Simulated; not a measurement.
# KI3: a trial structure relaxed, part 3 of 3

Aim: relax KI3 from this start, Ni3Sn (D0_19) type (P6_3/mmc, No. 194), and see where it ends.

DFT PBE, scalar-relativistic, plane waves, PAW.

### Step 4. Changing settings: ecutwfc 600 eV, ecutrho_ratio 12

File input.yaml:

```yaml
crystal:
  lattice:
    - [7.057955546, 0.0, 0.0]
    - [-3.528977773, 6.1123688016, 0.0]
    - [0.0, 0.0, 8.243309024]
  atoms:
    - { symbol: K, position: [0.3333333333, 0.6666666667, 0.25] }
    - { symbol: K, position: [0.6666666667, 0.3333333333, 0.75] }
    - { symbol: I, position: [0.8330674515, 0.666134903, 0.25] }
    - { symbol: I, position: [0.1669325485, 0.8330674515, 0.75] }
    - { symbol: I, position: [0.333865097, 0.1669325485, 0.25] }
    - { symbol: I, position: [0.1669325485, 0.333865097, 0.75] }
    - { symbol: I, position: [0.8330674515, 0.1669325485, 0.25] }
    - { symbol: I, position: [0.666134903, 0.8330674515, 0.75] }
basis:
  ecutwfc: "600 eV"
  ecutrho_ratio: 12
kpoints:
  mp_grid: { grid: [6, 6, 6] }
hamiltonian:
  xc: pbe
scf:
  occupations: { method: gaussian, width: 0.1 }
output:
  forces: true
  eigenvalues: true
  stress: true
```

Command:

```bash
$ dft run input.yaml --threads 1 --pin off --max-ram 2560MiB --backend cpu --events-out ev --progress --plain --runs-dir out
```

What it wrote (excerpt; [...] marks lines left out):

```text
Warning: RAYON_NUM_THREADS=1 ignored (pool sized by the plan → 1); use --threads N
[...]
Pseudopotentials: kind: paw
Pseudopotential: K, paw, valence charge 9, recommended cutoff 420 eV (normal), K.paw
Pseudopotential: I, paw, valence charge 17, recommended cutoff 420 eV (normal), I.paw
Functional definition: PBE
[...]
Crystal: 8 atoms, lattice volume = 355.623 Å³
[...]
  atom   5  I      0.00178560     0.00103092    -0.00000000
  atom   6  I      0.00000000     0.00206183    -0.00000000
  atom   7  I     -0.00178560     0.00103092    -0.00000000
  atom   8  I     -0.00178560    -0.00103092     0.00000000
[...]
--- Stress (GPa, compression-positive) ---
       -0.024260       0.000000       0.000000
       -0.000000      -0.024260      -0.000000
        0.000000      -0.000000       0.024934
  P = ⅓ Tr σ = -0.0079 GPa (-0.079 kbar)
--- Band table (eV; the first three rows and the last of 28) ---
[...]
```

It took 50 s on 1 thread of Arm Neoverse V2, shared host; peak memory 2.1 GiB.

| run | ending | energy change | pressure (GPa) | gap (eV) | force (eV/Å) | cycles | time |
| --- | --- | --- | --- | --- | --- | --- | --- |
| step 3 | converged | 0 | 0.0 | 0.00 | 0.00 | - | 8 min |
| variant | converged | -0.7 meV/atom | 0.0 | 0.00 | 0.00 | 6 | 50 s |

Changing the cutoff and numerical grids moves the energy by -0.7 meV/atom.

### Step 5. Relaxation repeated from the new cell

File input.yaml:

```yaml
crystal:
  lattice:
    - [7.057955546, 0.0, 0.0]
    - [-3.528977773, 6.1123688016, 0.0]
    - [0.0, 0.0, 8.243309024]
  atoms:
    - { symbol: K, position: [0.3333333333, 0.6666666667, 0.25] }
    - { symbol: K, position: [0.6666666667, 0.3333333333, 0.75] }
    - { symbol: I, position: [0.8330674515, 0.666134903, 0.25] }
    - { symbol: I, position: [0.1669325485, 0.8330674515, 0.75] }
    - { symbol: I, position: [0.333865097, 0.1669325485, 0.25] }
    - { symbol: I, position: [0.1669325485, 0.333865097, 0.75] }
    - { symbol: I, position: [0.8330674515, 0.1669325485, 0.25] }
    - { symbol: I, position: [0.666134903, 0.8330674515, 0.75] }
basis:
  ecutwfc: 420
kpoints:
  mp_grid: { grid: [6, 6, 6] }
hamiltonian:
  xc: pbe
scf:
  occupations: { method: gaussian, width: 0.1 }
output:
  forces: true
  stress: true
  eigenvalues: true
relax:
  adjacent_minimum: "off"
  f_tol: 0.01
  max_steps: 80
  cell: { stress_tol: 0.05 }
```

Command:

```bash
$ dft run input.yaml --threads 1 --pin off --max-ram 2560MiB --backend cpu --events-out ev --progress --plain --runs-dir out
```

What it wrote:

```text
Warning: RAYON_NUM_THREADS=1 ignored (pool sized by the plan → 1); use --threads N
Engine: dft, aarch64-unknown-linux-gnu
Pseudopotentials: kind: paw
Pseudopotential: K, paw, valence charge 9, recommended cutoff 420 eV (normal), K.paw
Pseudopotential: I, paw, valence charge 17, recommended cutoff 420 eV (normal), I.paw
Functional definition: PBE
  parameter kappa = 0.804
  parameter beta = 0.06672455060314922
  exchange = pbe_x(kappa = kappa, mu = beta*pi^2/3)
  correlation = pbe_c(beta = beta)
Crystal: 8 atoms, lattice volume = 355.623 Å³
Basis set: ecut = 420 eV, 6945 PW (Γ), exchange–correlation on 96×96×120 points (8 copies of the dense FFT grid, shifted against one another)
Bands: 72, of which v1, the nominal top of the filled ones, is band 60 counted from 1 (59 counted from 0)
Symmetry: 24 space group operations
Space group: P63/mmc (ITA 194), of the structure as read, at distance tolerance 7.1e-5 Å
k-points: 28 of 216
Non-local potential: K, projectors of the file, l = 0: 3, l = 1: 2, l = 2: 2
Non-local potential: I, projectors of the file, l = 0: 2, l = 1: 2, l = 2: 2, l = 3: 2
PAW form: soft (Blöchl's): semilocal exchange-correlation on the pseudo side does not see the compensation charge
PAW one-centre angular grid: K, 110 points (default); XC on 64 Gauss nodes
PAW one-centre angular grid: I, 590 points (default); XC on 64 Gauss nodes
Initial density: superposition of atomic densities (neutral atoms: chi_scale 0, normalization atom), corrected by the library's trained network
Initial wavefunctions: pseudopotential atomic-orbital guess
Functional: x = pbe(κ = 0.804, μ = 0.2195149727645171), c = pbe(β = 0.06672455060314922)
SCF iter   1: F=—  HF=-48157.455904 eV  |F-HF|=—  |Δ(HF+E_count)|=         —  Δρ=6.71e-4  dr2=1.16e-3  ethr=1.77e-3  ⟨swp⟩=8.5  Hψ=8688  notcnv=0  defer=92
preconditioner: auto → LDOS  [metal: Δε(μ)=0.111 eV  Ē_g=11.211 eV  σ=0.100 eV  W_gap=0.46  n_scr=70 (ndim 8)  ℏωp=14.7 eV  f_vac=0.173  D(μ)=9.03/eV (n_scr^D=58)  β→1.0]
SCF iter   2: F=—  HF=-48157.456111 eV  |F-HF|=—  |Δ(HF+E_count)|=   2.07e-4  Δρ=6.70e-4  dr2=1.17e-3  ethr=9.65e-7  ⟨swp⟩=3.0  Hψ=4636  notcnv=0  defer=107
SCF iter   3: F=—  HF=-48157.455237 eV  |F-HF|=—  |Δ(HF+E_count)|=   8.74e-4  Δρ=1.44e-4  dr2=4.23e-5  ethr=9.65e-7  ⟨swp⟩=2.0  Hψ=3556  notcnv=0  defer=107
SCF iter   4: F=—  HF=-48157.455334 eV  |F-HF|=—  |Δ(HF+E_count)|=   9.63e-5  Δρ=2.56e-5  dr2=2.67e-6  ethr=3.53e-8  ⟨swp⟩=2.0  Hψ=3569  notcnv=0  defer=107
SCF iter   5: F=—  HF=-48157.455334 eV  |F-HF|=—  |Δ(HF+E_count)|=   9.99e-8  Δρ=1.91e-5  dr2=1.35e-6  ethr=2.22e-9  ⟨swp⟩=2.0  Hψ=3569  notcnv=0  defer=107
SCF iter   6: F=-48157.455333 eV  HF=-48157.455333 eV  |F-HF|=1.72e-8  |Δ(HF+E_count)|=   4.01e-7  Δρ=4.71e-6  dr2=4.67e-8  ethr=8.33e-11  ⟨swp⟩=14.9  Hψ=12245  notcnv=0
SCF 1 converged in 6 iterations: F = -48157.455333 eV  dr2 = 4.67e-8
relax step   1: F+E_penalty+E_count = -48157.45533339 eV  Δ(F+E_penalty+E_count) = +0.000e0 eV  max|allowed force component| = 2.076e-3 eV/Å  Δτ_max = 0.0000 Å  P = -0.008 GPa  Ω = 355.623 Å³  (6 SCF iters, dr2 threshold 1.00e-7 eV, accepted)
Initial density: handed on by an earlier stage of this run
Initial wavefunctions: pseudopotential atomic-orbital guess (no wavefunctions were taken with the density)
iter 1 solved again at ethr=2.90e-7 eV; its pass at ethr=3.10e-3 eV (dr2=3.48e-4 eV) is discarded
SCF iter   1: F=—  HF=-48157.455237 eV  |F-HF|=—  |Δ(HF+E_count)|=         —  Δρ=4.68e-6  dr2=4.99e-8  ethr=2.90e-7  ⟨swp⟩=3.8  Hψ=14027  notcnv=0
eigensolver tolerance schedule: the retry pair's looser diagonalisation over-reported the residual by 6970.21 of it (diagonalisation noise at 1.87 of the residual, at the tolerance the schedule requests for it); recorded, not acted on — ethr = c·dr2/N_el stays at c = 1.0e-1
preconditioner: auto → LDOS  [metal: Δε(μ)=0.107 eV  Ē_g=11.211 eV  σ=0.100 eV  W_gap=0.45  n_scr=70 (ndim 8)  ℏωp=14.7 eV  f_vac=0.168  D(μ)=9.04/eV (n_scr^D=58)  β→1.0]
SCF iter   2: F=—  HF=-48157.455333 eV  |F-HF|=—  |Δ(HF+E_count)|=   9.60e-5  Δρ=2.99e-6  dr2=3.74e-8  ethr=4.15e-11  ⟨swp⟩=4.3  Hψ=5963  notcnv=0
SCF iter   3: F=—  HF=-48157.455333 eV  |F-HF|=—  |Δ(HF+E_count)|=   1.67e-8  Δρ=7.84e-7  dr2=2.69e-9  ethr=3.12e-11  ⟨swp⟩=2.0  Hψ=3701  notcnv=0
SCF iter   4: F=—  HF=-48157.455333 eV  |F-HF|=—  |Δ(HF+E_count)|=   1.20e-9  Δρ=5.94e-7  dr2=1.31e-9  ethr=2.24e-12  ⟨swp⟩=2.0  Hψ=3706  notcnv=0
SCF iter   5: F=-48157.455333 eV  HF=-48157.455333 eV  |F-HF|=2.18e-11  |Δ(HF+E_count)|=  3.06e-10  Δρ=1.32e-7  dr2=2.72e-11  ethr=1.00e-12  ⟨swp⟩=9.5  Hψ=10959  notcnv=0
SCF 2 converged in 5 iterations: F = -48157.455333 eV  dr2 = 2.72e-11
relax step   2: F+E_penalty+E_count = -48157.45533342 eV  Δ(F+E_penalty+E_count) = -2.376e-8 eV  max|allowed force component| = 2.134e-3 eV/Å  Δτ_max = 0.0000 Å  P = -0.008 GPa  Ω = 355.623 Å³  stress off target by 2.47e-2 GPa  SCF on the basis re-selected at this cell (its energy is not comparable with the rows above)  (5 SCF iters)
basis re-selected at this cell: Δ(F+E_penalty+E_count) = -2.376e-8 eV, ΔP = +0.000 GPa vs the last step (what re-selecting the basis moved, of the pressure what is left beyond the Pulay correction that the steps carried, after the strain that the cell walked since its last selection, with what the two solves' SCF thresholds leave and, on support functions, any second-order correction that the steps lacked; it is no measure of the basis error at this ecutwfc). This SCF's stress stands 2.47e-2 GPa from its target on what of the cell is left free (relax.cell.stress_tol is 5.00e-2 GPa) and its largest allowed force component is 2.13e-3 eV/Å (relax.f_tol is 1.00e-2 eV/Å): within both
SCF converged after 5 iterations
Free energy (F): -48157.455333 eV
Harris-Foulkes:  -48157.455333 eV  (|F-HF|=2.18e-11)
Internal energy: -48157.410115 eV  (E = F + TS)
E sigma→0 (E₀):  -48157.432724 eV
Entropy (-TS):   -0.045219 eV (-5.652 meV/atom)
Fermi energy:    4.107436 eV
--- Per-component energies (eV) ---
  E_band       = -2670.804219
  E_kinetic    = 1636.990129
  E_local      = -14263.087735  (includes V_loc(G=0)·N_el)
  E_nonlocal   = -524.739555
  E_hartree    = 7061.330464
  E_xc         = -1036.487521
  E_vxc        = -1097.938255  (∫ρ·V_xc dr)
  E_paw        = -30454.001842  (= ΣΔE_a)
  E_vpaw       = -2544.689255  (= ΣTr[D̂ρ^β])
  E_aug_tail   = -0.000080  (compensation charges beyond the density's cutoff)
  E_ewald      = -10577.413973
  E_smearing   = -0.045219  (= −TS)
  E_closure    = -0.000000  (closes the sum)
  Σ components = -48157.455333   (vs F -48157.455333, Δ=0.00e0)
--- Forces (eV/Å), atoms counted from 1 ---
  atom   1  K      0.00000000     0.00000000    -0.00000000
  atom   2  K      0.00000000     0.00000000     0.00000000
  atom   3  I     -0.00000000    -0.00213390     0.00000000
  atom   4  I      0.00184801    -0.00106695     0.00000000
  atom   5  I      0.00184801     0.00106695    -0.00000000
  atom   6  I      0.00000000     0.00213390    -0.00000000
  atom   7  I     -0.00184801     0.00106695    -0.00000000
  atom   8  I     -0.00184801    -0.00106695     0.00000000
  max |Σ_I F_I| component: 1.52e-18 eV/Å
--- Stress (GPa, compression-positive) ---
       -0.023883       0.000000       0.000000
       -0.000000      -0.023883      -0.000000
        0.000000      -0.000000       0.024682
  P = ⅓ Tr σ = -0.0077 GPa (-0.077 kbar)
--- Band table (eV; the first three rows and the last of 28) ---
  k-point 0: bands = ["-40.6162", "-40.6161", "-40.6102", "-40.6102", "-40.6102", "-40.6102", "-40.5796", "-40.5796", "-40.5796", "-40.5796", "-40.5721", "-40.5721", "-40.5164", "-40.5164", "-40.5143", "-40.5143", "-40.5143", "-40.5143", "-40.3695", "-40.3695", "-40.3694", "-40.3694", "-40.3687", "-40.3686", "-40.3660", "-40.3659", "-40.3642", "-40.3642", "-40.3642", "-40.3642", "-25.8176", "-25.8174", "-9.3269", "-9.3215", "-9.3198", "-9.3198", "-9.3173", "-9.3173", "-8.6292", "-8.4884", "-7.5143", "-7.5143", "-7.4499", "-7.4499", "-0.2616", "-0.1217", "1.0634", "1.0634", "1.0883", "1.1807", "1.1807", "2.4811", "2.6189", "2.6189", "3.1844", "3.1844", "3.8236", "4.0045", "4.6342", "4.6342", "4.6672", "4.6672", "7.2875", "8.0479", "8.8390", "9.1076", "9.1076", "9.3376", "9.8198", "9.8198", "10.0731", "10.0731"]
  k-point 1: bands = ["-40.6162", "-40.6161", "-40.6102", "-40.6102", "-40.6102", "-40.6102", "-40.5796", "-40.5796", "-40.5796", "-40.5796", "-40.5721", "-40.5721", "-40.5164", "-40.5164", "-40.5143", "-40.5143", "-40.5143", "-40.5143", "-40.3695", "-40.3695", "-40.3694", "-40.3694", "-40.3687", "-40.3686", "-40.3659", "-40.3659", "-40.3642", "-40.3642", "-40.3642", "-40.3642", "-25.8176", "-25.8174", "-9.3270", "-9.3223", "-9.3196", "-9.3196", "-9.3174", "-9.3174", "-8.6195", "-8.4976", "-7.5101", "-7.5101", "-7.4543", "-7.4543", "-0.2529", "-0.1327", "1.0627", "1.0627", "1.1633", "1.1649", "1.1649", "2.3550", "2.6718", "2.6718", "3.1645", "3.1645", "3.8353", "3.9918", "4.6369", "4.6369", "4.6650", "4.6650", "7.4627", "7.9771", "9.0328", "9.0328", "9.0392", "9.2429", "9.8154", "9.8154", "10.0283", "10.1249"]
  k-point 2: bands = ["-40.6162", "-40.6161", "-40.6102", "-40.6102", "-40.6102", "-40.6102", "-40.5796", "-40.5796", "-40.5796", "-40.5796", "-40.5721", "-40.5721", "-40.5164", "-40.5164", "-40.5143", "-40.5143", "-40.5143", "-40.5143", "-40.3695", "-40.3695", "-40.3695", "-40.3695", "-40.3687", "-40.3686", "-40.3659", "-40.3659", "-40.3642", "-40.3642", "-40.3642", "-40.3642", "-25.8176", "-25.8175", "-9.3268", "-9.3242", "-9.3191", "-9.3191", "-9.3179", "-9.3179", "-8.5932", "-8.5229", "-7.4985", "-7.4985", "-7.4663", "-7.4663", "-0.2289", "-0.1607", "1.0679", "1.0679", "1.1275", "1.1275", "1.3752", "2.0481", "2.8064", "2.8064", "3.0946", "3.0946", "3.8673", "3.9577", "4.6435", "4.6435", "4.6592", "4.6592", "7.7979", "7.9118", "8.9901", "8.9901", "9.2086", "9.4299", "9.5559", "9.5559", "9.9562", "10.0255"]
  k-point 27: bands = ["-40.6132", "-40.6132", "-40.6130", "-40.6130", "-40.6100", "-40.6100", "-40.5798", "-40.5798", "-40.5760", "-40.5760", "-40.5758", "-40.5758", "-40.5154", "-40.5154", "-40.5153", "-40.5153", "-40.5143", "-40.5143", "-40.3695", "-40.3695", "-40.3691", "-40.3691", "-40.3690", "-40.3690", "-40.3651", "-40.3651", "-40.3650", "-40.3650", "-40.3642", "-40.3642", "-25.8175", "-25.8175", "-9.3725", "-9.3725", "-9.3692", "-9.3692", "-9.3228", "-9.3228", "-8.0156", "-8.0156", "-7.9917", "-7.9917", "-7.4988", "-7.4988", "1.2176", "1.2176", "1.2436", "1.2436", "1.2641", "1.2641", "2.2433", "2.2433", "2.3019", "2.3019", "2.6615", "2.6615", "2.8592", "2.8592", "3.0832", "3.0832", "3.7067", "3.7067", "9.0435", "9.0435", "9.5624", "9.5624", "10.2862", "10.2862", "10.3132", "10.3132", "10.6211", "10.6211"]
--- Relaxed structure (1 steps of the walk, 1 accepted, 1 SCFs on fresh bases) ---
  F+E_penalty+E_count = -48157.45533342 eV   max|allowed force component| = 2.134e-3 eV/Å   (the final SCF, on the basis selected at the relaxed cell)
  cell:  # Å, volume = 355.6232 Å³
    - [7.05795554599003, 0.0, 0.0]
    - [-3.528977772995015, 6.112368801608634, 0.0]
    - [0.0, 0.0, 8.243309024]
  atoms:
    - { symbol: K, position: [0.33333333333333337, 0.6666666666666667, 0.25000000000000006] }
    - { symbol: K, position: [0.6666666666666666, 0.33333333333333337, 0.7500000000000001] }
    - { symbol: I, position: [0.8330674515000001, 0.6661349030000001, 0.25000000000000006] }
    - { symbol: I, position: [0.16693254850000006, 0.8330674515000001, 0.7500000000000001] }
    - { symbol: I, position: [0.33386509700000006, 0.16693254850000003, 0.25000000000000006] }
    - { symbol: I, position: [0.16693254850000003, 0.33386509700000006, 0.7500000000000001] }
    - { symbol: I, position: [0.8330674515, 0.16693254850000003, 0.25000000000000006] }
    - { symbol: I, position: [0.6661349030000001, 0.8330674515000001, 0.7500000000000001] }
```

Wall time 70 s (1 thread of Arm Neoverse V2, shared host); peak memory 0.82 GiB.

The steps of the relaxation:

| step | energy from step 1 (eV/cell) | largest force component (eV/Å) | pressure (GPa) | volume (Å³) |
| --- | --- | --- | --- | --- |
| 1 | 0.0000 | 0.0021 | -0.01 | 355.62 |
| 2 | 0.0000 | 0.0021 | -0.01 | 355.62 |

Step 1 is the start. Step 2 repeats the geometry before it on a plane-wave basis chosen anew for that cell, so its energy need not be comparable with the rows above.

|  | before | after | change |
| --- | --- | --- | --- |
| a (Å) | 7.058 | 7.058 | 0.0 % |
| b (Å) | 7.058 | 7.058 | 0.0 % |
| c (Å) | 8.243 | 8.243 | 0.0 % |
| volume (Å³/atom) | 44.45 | 44.45 | 0.0 % |
| shortest distance (Å) | 3.523 | 3.523 | 0.0 % |
| space group (0.01 Å) | P6_3/mmc | P6_3/mmc | same |

The run keeps the 24 symmetry operations of the start, so it could not have lowered the symmetry.

### Step 6. Changed: accuracy high, ecutwfc left out

Edit input.yaml of step 5 so:

```diff
@@ -14,4 +14,2 @@
     - { symbol: I, position: [0.666134903, 0.8330674515, 0.75] }
-basis:
-  ecutwfc: 420
 kpoints:
@@ -24,8 +22,4 @@
   forces: true
+  eigenvalues: true
   stress: true
-  eigenvalues: true
-relax:
-  adjacent_minimum: "off"
-  f_tol: 0.01
-  max_steps: 80
-  cell: { stress_tol: 0.05 }
+accuracy: high
```

Command:

```bash
$ dft run input.yaml --threads 1 --pin off --max-ram 2560MiB --backend cpu --events-out ev --progress --plain --runs-dir out
```

What it wrote (excerpt; [...] marks lines left out):

```text
Warning: RAYON_NUM_THREADS=1 ignored (pool sized by the plan → 1); use --threads N
[...]
Pseudopotentials: kind: paw
Pseudopotential: K, paw, valence charge 9, recommended cutoff 420 eV (normal), K.paw
Pseudopotential: I, paw, valence charge 17, recommended cutoff 420 eV (normal), I.paw
Functional definition: PBE
[...]
Crystal: 8 atoms, lattice volume = 355.623 Å³
[...]
  atom   5  I      0.00184873     0.00106736    -0.00000000
  atom   6  I      0.00000000     0.00213473    -0.00000000
  atom   7  I     -0.00184873     0.00106736    -0.00000000
  atom   8  I     -0.00184873    -0.00106736     0.00000000
[...]
--- Stress (GPa, compression-positive) ---
       -0.023880      -0.000000       0.000000
        0.000000      -0.023880      -0.000000
        0.000000      -0.000000       0.024682
  P = ⅓ Tr σ = -0.0077 GPa (-0.077 kbar)
--- Band table (eV; the first three rows and the last of 28) ---
[...]
```

Wall time 36 s (1 thread of Arm Neoverse V2, shared host); peak memory 0.84 GiB.

| run | ending | energy change | pressure (GPa) | gap (eV) | force (eV/Å) | cycles | time |
| --- | --- | --- | --- | --- | --- | --- | --- |
| step 5 | converged | 0 | 0.0 | 0.00 | 0.00 | - | 70 s |
| variant | converged | 0.0 meV/atom | 0.0 | 0.00 | 0.00 | 9 | 36 s |

The changed input (accuracy level) leaves the energy the same to the digits printed.

### Step 7. Results

This closing draws on all 3 parts. Changes of volume or cell count from the first structure of part 1.

Formation energies count from the elements, computed with the same settings in runs not shown here.

```
                          quantity                                                                       value
                              cell  a = 7.058 Å, b = 7.058 Å, c = 8.243 Å, α = 90.00°, β = 90.00°, γ = 120.00°
                       space group                                                          P6_3/mmc (No. 194)
                            volume                                                               44.45 Å³/atom
                   gap on the mesh                                                                none (metal)
formation energy from the elements                                                              -0.552 eV/atom
```

**Reading.** The space group stayed P6_3/mmc, and from the first guess the volume went from 41.63 to 44.45 Å³/atom. With -0.55 eV/atom it lies under the elements, which doesn't yet make it stable against other compounds of them. The runs treat I without spin-orbit coupling. Spin polarisation is off in the runs that give these values; a magnetic solution could lie lower.
